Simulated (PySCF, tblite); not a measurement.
**C5H10BFS: geometry, infrared bands and NMR shifts**

Aim: predict the infrared bands and NMR shifts of C5H10BFS (`B[C@@H]1CSC[C@@H](F)C1`).

Computed with tblite 0.8.0 and PySCF 2.14.0, with density-fitted response routines of our own, on a single molecule in the gas phase. Atoms are numbered from 0 throughout.

### Step 1. Starting geometry

18 atoms, charge 0, multiplicity 1; geometry from: force field or distance geometry start.

Bonds of the start (Å): B0–C1 1.58, C1–C2 1.53, C2–S3 1.81, S3–C4 1.82, C4–C5 1.53, C5–F6 1.38, C5–C7 1.52, C7–C1 1.54, B0–H8 1.18, B0–H9 1.19, C1–H10 1.12, C2–H11 1.12, C2–H12 1.10, C4–H13 1.11, C4–H14 1.12, C5–H15 1.10, C7–H16 1.11, C7–H17 1.12.

### Step 2. Relaxing the molecule with GFN2-xTB

The job: settings as JSON, then the geometry in Å.

```
{"job": {"kind": "relax", "xc": "GFN2-xTB", "basis": "xTB"}, "charge": 0, "multiplicity": 1}
B     -2.437100     0.253200    -0.365000
C     -0.974400     0.160800     0.235800
C     -0.234600     1.496800     0.088000
S      1.355600     1.490000     0.953600
C      2.054600     0.107400    -0.008400
C      1.211800    -1.162900     0.131800
F      1.146900    -1.528000     1.464400
C     -0.188400    -0.979300    -0.437600
H     -2.595600     0.492600    -1.509700
H     -3.390900     0.090400     0.335300
H     -1.078200    -0.073400     1.327300
H     -0.859200     2.314100     0.527400
H     -0.081100     1.736600    -0.979600
H      3.089900    -0.090200     0.345700
H      2.118900     0.413100    -1.083200
H      1.718000    -1.981300    -0.409000
H     -0.116900    -0.786900    -1.532600
H     -0.747800    -1.946600    -0.309100
```

On the command line:

```bash
$ OMP_NUM_THREADS=1 python probes_run.py task.json out
```

This one command runs all jobs of the session in turn.

The log of the run:

```text
step      E/eV     max force
  0    -680.34935    0.962
  1    -680.42785    0.419
  2    -680.45079    0.335
  3    -680.46133    0.231
  4    -680.46604    0.162
  5    -680.46860    0.123
  6    -680.47180    0.140
  7    -680.47401    0.107
  8    -680.47541    0.096
  9    -680.47629    0.087
 10    -680.47718    0.067
 11    -680.47816    0.112
 12    -680.47916    0.128
 13    -680.48005    0.099
 14    -680.48085    0.064
 15    -680.48164    0.068
 16    -680.48239    0.075
 17    -680.48296    0.064
 18    -680.48333    0.039
 19    -680.48363    0.039
 20    -680.48394    0.053
 21    -680.48427    0.062
 22    -680.48455    0.047
 23    -680.48475    0.044
 24    -680.48495    0.039
 25    -680.48519    0.054
 26    -680.48547    0.055
 27    -680.48570    0.033
 28    -680.48589    0.040
 29    -680.48608    0.037
 30    -680.48629    0.050
 31    -680.48649    0.045
 32    -680.48662    0.027
 33    -680.48672    0.023
 34    -680.48683    0.028
 35    -680.48697    0.035
 36    -680.48711    0.029
 37    -680.48725    0.028
 38    -680.48742    0.034
 39    -680.48762    0.038
 40    -680.48783    0.034
 41    -680.48799    0.030
 42    -680.48810    0.024
 43    -680.48821    0.029
 44    -680.48832    0.026
 45    -680.48840    0.017
 46    -680.48845    0.019
 47    -680.48849    0.017
 48    -680.48853    0.018
 49    -680.48858    0.016
 50    -680.48863    0.015
 51    -680.48867    0.016
 52    -680.48874    0.023
 53    -680.48882    0.028
 54    -680.48891    0.022
 55    -680.48897    0.015
 56    -680.48902    0.016
 57    -680.48907    0.018
 58    -680.48914    0.024
 59    -680.48922    0.023
 60    -680.48929    0.019
 61    -680.48936    0.021
 62    -680.48946    0.029
 63    -680.48962    0.042
 64    -680.48991    0.052
 65    -680.49041    0.076
 66    -680.49108    0.112
 67    -680.49205    0.123
 68    -680.49225    0.172
 69    -680.49449    0.172
 70    -680.49492    0.068
 71    -680.49646    0.068
 72    -680.49751    0.148
 73    -680.49849    0.102
 74    -680.50014    0.065
 75    -680.50095    0.072
 76    -680.50155    0.108
 77    -680.50230    0.077
 78    -680.50277    0.064
 79    -680.50349    0.053
 80    -680.50378    0.049
 81    -680.50451    0.068
 82    -680.50510    0.069
 83    -680.50587    0.074
 84    -680.50641    0.067
 85    -680.50671    0.064
 86    -680.50707    0.044
 87    -680.50737    0.045
 88    -680.50793    0.055
 89    -680.50864    0.080
 90    -680.50949    0.077
 91    -680.51019    0.055
 92    -680.51098    0.060
 93    -680.51179    0.083
 94    -680.51238    0.131
 95    -680.51400    0.099
 96    -680.51550    0.050
 97    -680.51628    0.071
 98    -680.51672    0.064
 99    -680.51732    0.045
100    -680.51806    0.065
101    -680.51828    0.042
102    -680.51856    0.043
103    -680.51925    0.088
104    -680.51958    0.101
105    -680.52055    0.115
106    -680.52149    0.104
107    -680.52307    0.118
108    -680.52515    0.093
109    -680.52087    0.565
110    -680.52876    0.088
111    -680.53039    0.069
112    -680.52712    0.542
113    -680.53369    0.063
114    -680.53490    0.067
115    -680.53427    0.422
116    -680.53799    0.084
117    -680.53921    0.084
118    -680.54134    0.289
119    -680.54304    0.052
120    -680.54370    0.051
121    -680.54462    0.068
122    -680.54510    0.065
123    -680.54542    0.050
124    -680.54584    0.028
125    -680.54602    0.042
126    -680.54619    0.026
127    -680.54626    0.016
128    -680.54629    0.011
129    -680.54632    0.013
130    -680.54633    0.011
131    -680.54634    0.006
```

Step by step: (not every step is listed)

| step | energy from step 0 (eV) | largest force (eV/Å) |
| --- | --- | --- |
| 0 | 0.0000 | 0.9624 |
| 1 | -0.0785 | 0.4191 |
| 2 | -0.1014 | 0.3352 |
| 3 | -0.1120 | 0.2313 |
| 4 | -0.1167 | 0.1618 |
| 5 | -0.1193 | 0.1226 |
| 6 | -0.1225 | 0.1402 |
| 7 | -0.1247 | 0.1075 |
| 8 | -0.1261 | 0.0962 |
| 19 | -0.1343 | 0.0386 |
| 30 | -0.1369 | 0.0503 |
| 41 | -0.1386 | 0.0299 |
| 52 | -0.1394 | 0.0233 |
| 63 | -0.1403 | 0.0417 |
| 74 | -0.1508 | 0.0651 |
| 85 | -0.1574 | 0.0640 |
| 96 | -0.1662 | 0.0499 |
| 107 | -0.1737 | 0.1182 |
| 118 | -0.1920 | 0.2895 |
| 126 | -0.1968 | 0.0260 |
| 127 | -0.1969 | 0.0163 |
| 128 | -0.1969 | 0.0112 |
| 129 | -0.1970 | 0.0132 |
| 130 | -0.1970 | 0.0109 |
| 131 | -0.1970 | 0.0058 |

Close pairs (by a distance rule), those that changed most:

| bond | before (Å) | after (Å) | change (Å) |
| --- | --- | --- | --- |
| C7–H17 | 1.125 | 1.091 | -0.034 |
| C2–H11 | 1.119 | 1.088 | -0.030 |
| C4–H14 | 1.119 | 1.091 | -0.028 |
| B0–H9 | 1.194 | 1.167 | -0.027 |
| C4–H13 | 1.112 | 1.089 | -0.023 |
| C7–H16 | 1.114 | 1.092 | -0.022 |
| C1–H10 | 1.121 | 1.104 | -0.017 |
| C2–H12 | 1.105 | 1.092 | -0.013 |

The final coordinates are the input of the step that follows.

### Step 3. Vibrational analysis with GFN2-xTB

The job: settings as JSON, then the geometry in Å.

```
{"job": {"kind": "ir", "xc": "GFN2-xTB", "basis": "xTB"}, "charge": 0, "multiplicity": 1}
B     -2.510421     0.194024    -0.253380
C     -0.985299     0.153299     0.126807
C     -0.274702     1.502973     0.092355
S      1.295054     1.465733     1.019557
C      2.081217     0.106932     0.099570
C      1.215703    -1.142579     0.021920
F      1.042218    -1.668891     1.287523
C     -0.154380    -0.906337    -0.612372
H     -3.034374    -0.768236    -0.657238
H     -3.126907     1.171545    -0.088576
H     -1.018776    -0.159754     1.184890
H     -0.868883     2.277465     0.573211
H     -0.052813     1.806520    -0.932529
H      3.008890    -0.108295     0.628088
H      2.308072     0.453811    -0.909717
H      1.760650    -1.914627    -0.543276
H     -0.001002    -0.602230    -1.650080
H     -0.693006    -1.855035    -0.611739
```

The log of the run:

```text
mode    cm-1     km/mol
  1     104.1      3.48
  2     120.7      1.54
  3     162.3      2.20
  4     176.3      1.34
  5     289.3      1.30
  6     292.5      1.43
  7     317.6      1.77
  8     377.8      2.02
  9     413.1      1.50
 10     449.0      6.33
 11     646.7      1.65
 12     713.6      6.74
 13     732.4      3.94
 14     766.4     13.53
 15     815.8     16.28
 16     827.6     17.34
 17     848.4     54.41
 18     867.2    106.19
 19     905.4     14.62
 20     923.4      6.16
 21    1013.6     17.83
 22    1053.9     20.37
 23    1065.5     12.90
 24    1102.4      0.34
 25    1136.2      8.55
 26    1153.9     17.70
 27    1181.0     18.59
 28    1203.3     83.86
 29    1220.3     14.98
 30    1228.0      4.63
 31    1254.3     15.92
 32    1276.0     10.21
 33    1291.5      3.77
 34    1305.4     32.11
 35    1339.6      5.23
 36    1425.0      2.13
 37    1441.7      0.48
 38    1469.3      3.56
 39    2655.2     94.22
 40    2693.9    111.92
 41    2851.1      8.04
 42    2872.0     57.87
 43    2958.7     19.61
 44    2968.4      9.44
 45    2979.8     46.34
 46    2998.5     26.16
 47    3015.2      7.03
 48    3017.6     12.81
```

The strongest bands and the atoms that carry them (share of the mass-weighted mode):

| cm⁻¹ | km/mol | atoms |
| --- | --- | --- |
| 848 | 54.4 | H17 11 %, C7 11 % |
| 867 | 106.2 | H8 13 %, C7 12 %, B0 12 %, C4 11 % |
| 1203 | 83.9 | H9 29 %, H8 27 %, B0 19 % |
| 1305 | 32.1 | H15 60 %, C5 19 % |
| 2655 | 94.2 | H8 53 %, H9 43 % |
| 2694 | 111.9 | H9 50 %, H8 39 %, B0 11 % |
| 2872 | 57.9 | H15 93 % |
| 2980 | 46.3 | H16 85 % |

### Step 4. Nuclear shieldings: PBE0/pcSseg-1

The job, as its differences from that of step 3:

```diff
@@ -1,2 +1,2 @@
-{"job": {"kind": "ir", "xc": "GFN2-xTB", "basis": "xTB"}, "charge": 0, "multiplicity": 1}
+{"job": {"kind": "nmr", "xc": "PBE0", "basis": "pcSseg-1"}, "charge": 0, "multiplicity": 1}
 B     -2.510421     0.194024    -0.253380
```

Method: GIAO PBE0/pcSseg-1 NMR shielding, non-relativistic, gas phase.

The log of the run:

```text
coarse grid: 15432 points
cycle   1  E = -718.7374942825  dE =  8.542e-01  |g| = 5.119e-01  |ddm| = 3.764e+00
cycle   2  E = -718.7146453819  dE =  2.285e-02  |g| = 6.798e-01  |ddm| = 9.948e-01
cycle   3  E = -718.7903531759  dE = -7.571e-02  |g| = 6.691e-02  |ddm| = 5.568e-01
cycle   4  E = -718.7910777746  dE = -7.246e-04  |g| = 2.853e-02  |ddm| = 7.785e-02
cycle   5  E = -718.7912462309  dE = -1.685e-04  |g| = 7.895e-03  |ddm| = 3.055e-02
cycle   6  E = -718.7912610191  dE = -1.479e-05  |g| = 1.847e-03  |ddm| = 1.096e-02
cycle   7  E = -718.7912617132  dE = -6.940e-07  |g| = 4.996e-04  |ddm| = 2.569e-03
final grid: 144320 points
cycle   8  E = -718.8485188118  dE = -5.747e-05  |g| = 9.459e-03  |ddm| = 3.528e-02
cycle   9  E = -718.8485004655  dE =  1.835e-05  |g| = 1.315e-02  |ddm| = 2.055e-02
cycle  10  E = -718.8485406233  dE = -4.016e-05  |g| = 1.073e-03  |ddm| = 1.257e-02
cycle  11  E = -718.8485408550  dE = -2.317e-07  |g| = 2.701e-04  |ddm| = 1.268e-03
cycle  12  E = -718.8485408657  dE = -1.070e-08  |g| = 9.704e-05  |ddm| = 3.120e-04
cycle  13  E = -718.8485408676  dE = -1.915e-09  |g| = 1.781e-05  |ddm| = 1.113e-04
cycle  14  E = -718.8485408677  dE = -7.094e-11  |g| = 5.529e-06  |ddm| = 2.389e-05
converged SCF energy = -718.8485408677

GIAO shielding tensors (ppm)
atom      isotropic    diamagn.    paramagn.     s11        s22        s33       span
  0 B        8.114     190.774    -182.660    -64.546    -27.067    115.954    180.500
  1 C      143.016     250.117    -107.101     98.526    152.595    177.926     79.399
  2 C      147.673     248.135    -100.462    138.539    149.544    154.936     16.396
  3 S      524.656    1054.470    -529.814    380.850    479.065    714.052    333.202
  4 C      147.591     249.764    -102.173    136.831    149.377    156.565     19.734
  5 C      100.016     240.742    -140.726     64.701     81.279    154.068     89.367
  6 F      385.147     474.876     -89.729    323.173    408.581    423.687    100.515
  7 C      147.082     248.438    -101.355    141.554    146.158    153.534     11.980
  8 H       23.995      29.359      -5.364     15.696     27.473     28.816     13.120
  9 H       23.919      29.378      -5.459     15.523     27.477     28.758     13.235
 10 H       29.937      30.562      -0.626     26.891     29.456     33.463      6.572
 11 H       28.721      30.416      -1.695     23.393     26.164     36.605     13.211
 12 H       29.030      30.384      -1.355     24.300     28.018     34.771     10.471
 13 H       28.819      28.647       0.172     23.995     26.572     35.890     11.895
 14 H       28.920      29.695      -0.775     23.852     27.737     35.172     11.320
 15 H       26.651      28.755      -2.104     23.642     25.370     30.939      7.297
 16 H       30.326      31.686      -1.361     27.639     27.951     35.387      7.748
 17 H       29.034      31.161      -2.128     24.496     26.857     35.748     11.252
```

Run time: 68 s. Hardware: 1 thread of Arm Neoverse N1, shared host; peak memory 0.86 GiB.

Shifts follow as δ = σ(reference) − σ, with reference shieldings (ppm) from runs at the same level and on the same kind of geometry: 1H TMS 31.72, 13C TMS 186.9, 19F CFCl3 170.9, 11B BF3·OEt2 100.1, 33S CS2 504. The references are single molecules in the gas phase, so shifts against H2O, NH3, PH3, H3PO4 or CFCl3 are not on the usual liquid scales and can be off by tens of ppm. Atoms listed in one row are averaged.

| atoms | environment | σ (ppm) | δ (ppm) | δ scaled to CDCl3 |
| --- | --- | --- | --- | --- |
| C5 | sp3 CH bonded to F | 100.0 | 86.9 | 82.9 |
| C1 | sp3 CH bonded to B | 143.0 | 43.9 | 40.9 |
| C7 | sp3 CH2 in a ring | 147.1 | 39.8 | 37.0 |
| C4 | sp3 CH2 bonded to S | 147.6 | 39.3 | 32.1 |
| C2 | sp3 CH2 bonded to S | 147.7 | 39.3 | 32.0 |
| H8, H9 | hydrogen on a boron bonded to C | 23.96 | 7.76 | – |
| H15 | hydrogen on an sp3 CH bonded to F | 26.65 | 5.07 | 4.88 |
| H11 | hydrogen on an sp3 CH2 bonded to S | 28.72 | 3.00 | 2.93 |
| H13 | hydrogen on an sp3 CH2 bonded to S | 28.82 | 2.90 | 2.84 |
| H14 | hydrogen on an sp3 CH2 bonded to S | 28.92 | 2.80 | 2.74 |
| H12 | hydrogen on an sp3 CH2 bonded to S | 29.03 | 2.69 | 2.64 |
| H17 | hydrogen on an sp3 CH2 in a ring | 29.03 | 2.68 | 2.63 |
| H10 | hydrogen on an sp3 CH bonded to B | 29.94 | 1.78 | 1.78 |
| H16 | hydrogen on an sp3 CH2 in a ring | 30.33 | 1.39 | 1.42 |
| B0 | boron bonded to C, 2 H | 8.1 | 92.0 | – |
| S3 | sulfide sulfur | 525 | -21 | – |
| F6 | fluorine on an sp3 carbon | 385.1 | -214.2 | – |

The scaled column applies a straight-line fit of computed shieldings to shifts measured in CDCl3, with any fitted terms for Cl, Br or S neighbours, and one for carbons that bear F (root-mean-square error 0.16 ppm for H, 1.9 ppm for C).

The run also stored atomic charges by several schemes (e):

| atoms | Mulliken | IAO | Hirshfeld | ESP fit |
| --- | --- | --- | --- | --- |
| B0 | 0.26 | 0.07 | 0.17 | 0.25 |
| C1 | -0.49 | -0.26 | -0.10 | 0.32 |
| C2 | -0.28 | -0.33 | -0.07 | -0.49 |
| S3 | 0.01 | 0.07 | -0.02 | -0.13 |
| C4 | -0.31 | -0.36 | -0.09 | -0.52 |
| C5 | 0.18 | 0.18 | 0.06 | 0.44 |
| F6 | -0.33 | -0.33 | -0.11 | -0.27 |
| C7 | -0.18 | -0.27 | -0.08 | -0.40 |

Mayer bond orders: B0–C1 0.97, C1–C2 1.00, C2–S3 1.01, S3–C4 1.01, C4–C5 0.99, C5–F6 0.88, C5–C7 1.03, C7–C1 1.00.

Ring of atoms C1, C2, S3, C4, C5, C7: NICS(0) -1.9, NICS(1) -1.8, NICS(1)zz 4.5 ppm (means of both faces).

### Step 5. Outcome

| quantity | value |
| --- | --- |
| strongest single infrared mode (GFN2-xTB) | 2694 cm⁻¹, 112 km/mol |
| zero-point energy (GFN2-xTB) | 88.5 kcal/mol |
| 13C shifts against TMS (PBE0/pcSseg-1) | 86.9, 43.9, 39.8, 39.3, 39.3 ppm |
| 1H shifts against TMS (PBE0/pcSseg-1, means over atoms taken as alike) | 7.76, 5.07, 3.00, 2.90, 2.80, 2.69, 2.68, 1.78, 1.39 ppm |
| 11B shifts against BF3·OEt2 (PBE0/pcSseg-1) | 92.0 ppm |
| 33S shifts against CS2 (PBE0/pcSseg-1) | -21 ppm |
| 19F shifts against CFCl3 (PBE0/pcSseg-1) | -214.2 ppm |

In words: Relaxing lowered the energy by 0.197 eV in 131 steps; the close pair that moved most is C7–H17, from 1.125 to 1.091 Å. No mode is imaginary among the 48: a minimum at this level. The strongest single mode, at 2694 cm⁻¹, moves mainly H9 and H8. GFN2-xTB is a fitted tight-binding method: band positions and strengths are rough. Its intensities can rank the bands wrongly. C5 (sp3 CH bonded to F) lies farthest downfield among carbon, at 86.9 ppm; pulled downfield by the heteroatom. At PBE0/pcSseg-1: Shielding is most anisotropic at S3 (span 333 ppm, paramagnetic term -530 ppm).
